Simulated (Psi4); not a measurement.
# GeH3O2F (SMILES [OH][GeH]([OH])[F]): PBE/aug-cc-pVQZ (density fitting with def2-universal-jkfit, sweep point 3)

What is the energy change on altering one bond length of GeH3O2F at PBE/aug-cc-pVQZ (density fitting with def2-universal-jkfit, sweep point 3)? 

The calculation is run with Psi4 1.11.

**1. The molecule**

GeH3O2F: 7 atoms, total charge 0, spin state singlet. As SMILES, `[OH][GeH]([OH])[F]`. The shape is that of a PBE0-D4/def2-TZVP optimisation. This is one conformer, not always the lowest.

Bond lengths: O1–Ge2 1.758 Å, Ge2–O3 1.748 Å, Ge2–F4 1.736 Å, O1–H5 0.961 Å, Ge2–H6 1.522 Å, O3–H7 0.961 Å. Angles: O1–Ge2–O3 108.4°, O1–Ge2–F4 104.7°, O3–Ge2–F4 110.1°, O1–Ge2–H6 116.0°, O3–Ge2–H6 108.9°, F4–Ge2–H6 108.5°, Ge2–O1–H5 112.4°, Ge2–O3–H7 112.8°.

**2. A single-point energy at PBE/aug-cc-pVQZ (density fitting with def2-universal-jkfit, sweep point 3)**

Contents of input.in:

```
memory 1.6 GB

molecule geom {
  0 1
  O     -0.352900     1.140300    -0.859300
  Ge    -0.107500    -0.026800     0.432400
  O      1.518200    -0.656000     0.307600
  F     -1.260300    -1.284500     0.113200
  H     -1.209200     1.041800    -1.283900
  H     -0.331400     0.485800     1.847500
  H      1.804400    -0.768700    -0.603100
  symmetry c1
}

set globals {
  basis aug-cc-pVQZ
  puream true
  scf_type df
  dft_radial_points 99
  dft_spherical_points 590
  df_basis_scf def2-universal-jkfit
}

e = energy('pbe')
```

The run is started by

```sh
$ psi4 -n 1 input.in input.out
```

input.out, cut to the lines that bear on the results:

```text
[...]
  Running in c1 symmetry.
[...]
  Nuclear repulsion =  327.327915065786726
[...]
  Multiplicity = 1
[...]
  Nalpha       = 30
  Nbeta        = 30
[...]
    Number of basis functions: 471
[...]
   @DF-RKS iter   1: -2327.19236002272419   -1.71361e+00   6.18256e-03 ADIIS/DIIS
[...]
   @DF-RKS iter  10: -2328.79847909141608   -6.62889e-07   5.66766e-07 DIIS
[...]
    Orbital Energies [Eh]
    ---------------------
    Doubly Occupied:
       1A   -397.105561     2A    -49.208123     3A    -43.821582
       4A    -43.820747     5A    -43.820342     6A    -24.232542
       7A    -18.768593     8A    -18.768255     9A     -6.021676
      10A     -4.238513    11A     -4.236304    12A     -4.234527
      13A     -1.160748    14A     -1.151253    15A     -1.145007
      16A     -1.142451    17A     -1.142095    18A     -1.047645
      19A     -0.930046    20A     -0.910975    21A     -0.543211
      22A     -0.465785    23A     -0.435734    24A     -0.389216
      25A     -0.365945    26A     -0.348577    27A     -0.330778
      28A     -0.315889    29A     -0.294800    30A     -0.286223
[...]
  @DF-RKS Final Energy: -2328.79847909141608
   => Energetics <=
    Nuclear Repulsion Energy =            327.3279150657867262
    One-Electron Energy =               -3895.4586616324440911
    Two-Electron Energy =                1346.6607938588122124
    DFT Exchange-Correlation Energy =    -107.3285263835708747
    Empirical Dispersion Energy =           0.0000000000000000
    VV10 Nonlocal Energy =                  0.0000000000000000
    Total Energy =                      -2328.7984790914160840
[...]
 Multipole Moments:
 ------------------------------------------------------------------------------------
     Multipole            Electronic (a.u.)      Nuclear  (a.u.)        Total (a.u.)
 ------------------------------------------------------------------------------------
 L = 1.  Multiply by 2.5417464519 to convert [e a0] to [Debye]
 Dipole X            :         -1.8244174            1.6887256           -0.1356918
 Dipole Y            :         -0.7887549            1.1295519            0.3407970
 Dipole Z            :          2.5313814           -2.7204787           -0.1890973
 Magnitude           :                                                    0.4126895
[...]
```

Run time: 3 min. Hardware: 1 thread of Intel Xeon Platinum 8259CL at 2.50GHz (Skylake/Cascade Lake), shared host; peak memory 1.8 GiB.

**3. The distorted shape**

Contents of calc.dat:

```
memory 1600 mb

molecule m {
  0 1
  O     -0.496011     1.196654    -0.403915
  Ge    -0.250611     0.029554     0.887785
  O      1.375089    -0.599646     0.762985
  F     -1.403411    -1.228146     0.568585
  H     -1.352311     1.098154    -0.828515
  H     -0.474511     0.542154     2.302885
  H      1.804400    -0.768700    -0.603100
  symmetry c1
}

set {
  basis                aug-cc-pVQZ
  puream               true
  scf_type             df
  dft_radial_points    99
  dft_spherical_points 590
  df_basis_scf         def2-universal-jkfit
}

e_tot, wfn = energy("pbe", return_wfn=True)
```

The run is started by

```sh
$ psi4 calc.dat calc.out -n 1
```

calc.out, cut to the lines that bear on the results:

```text
[...]
  Running in c1 symmetry.
[...]
  Nuclear repulsion =  324.652259790886660
[...]
  Multiplicity = 1
[...]
  Nalpha       = 30
  Nbeta        = 30
[...]
    Number of basis functions: 471
[...]
   @DF-RKS iter   1: -2327.04869038790912   -1.71854e+00   6.20583e-03 ADIIS/DIIS
[...]
   @DF-RKS iter  11: -2328.71907974257738   -1.33197e-07   2.60488e-07 DIIS
[...]
    Orbital Energies [Eh]
    ---------------------
    Doubly Occupied:
       1A   -397.101227     2A    -49.203924     3A    -43.817318
       4A    -43.816532     5A    -43.816192     6A    -24.228935
       7A    -18.785445     8A    -18.765401     9A     -6.017311
      10A     -4.234035    11A     -4.231944    12A     -4.230272
      13A     -1.156399    14A     -1.146543    15A     -1.140797
      16A     -1.138128    17A     -1.137700    18A     -1.043799
      19A     -0.919198    20A     -0.862875    21A     -0.523166
      22A     -0.447785    23A     -0.407960    24A     -0.380602
      25A     -0.361795    26A     -0.341335    27A     -0.323429
      28A     -0.312472    29A     -0.283981    30A     -0.278645
[...]
  @DF-RKS Final Energy: -2328.71907974257738
   => Energetics <=
    Nuclear Repulsion Energy =            324.6522597908866601
    One-Electron Energy =               -3890.5036472054316619
    Two-Electron Energy =                1344.3140012022161045
    DFT Exchange-Correlation Energy =    -107.1816935302486229
    Empirical Dispersion Energy =           0.0000000000000000
    VV10 Nonlocal Energy =                  0.0000000000000000
    Total Energy =                      -2328.7190797425773781
[...]
 Multipole Moments:
 ------------------------------------------------------------------------------------
     Multipole            Electronic (a.u.)      Nuclear  (a.u.)        Total (a.u.)
 ------------------------------------------------------------------------------------
 L = 1.  Multiply by 2.5417464519 to convert [e a0] to [Debye]
 Dipole X            :         -1.8861516            1.8313381           -0.0548135
 Dipole Y            :         -0.7564099            1.0733942            0.3169843
 Dipole Z            :          2.8551884           -3.1742777           -0.3190893
 Magnitude           :                                                    0.4531021
[...]
```

Wall time 3 min (1 thread of Intel Xeon Platinum 8259CL at 2.50GHz (Skylake/Cascade Lake), shared host); peak memory 1.8 GiB.

**4. Outcome**

Level: PBE/aug-cc-pVQZ (density fitting with def2-universal-jkfit, sweep point 3).

| quantity | value |
| --- | --- |
| first shape: total energy | -2328.79848 Eh |
| first shape: dipole moment | 1.05 D |
| first shape: HOMO energy | -7.79 eV |
| first shape: LUMO energy | -1.33 eV |
| first shape: HOMO–LUMO gap | 6.46 eV |
| distorted shape: total energy | -2328.71908 Eh |
| distorted shape: dipole moment | 1.15 D |
| distorted shape: HOMO energy | -7.58 eV |
| distorted shape: LUMO energy | -3.57 eV |
| distorted shape: HOMO–LUMO gap | 4.01 eV |
| energy change with the O3–H7 bond stretched from 0.961 to 1.442 Å | 2.161 eV |

What this shows: With the O3–H7 bond stretched from 0.961 to 1.442 Å the energy rises by 2.16 eV (50 kcal/mol). The first shape isn't relaxed at this level, so the change isn't measured from a minimum.
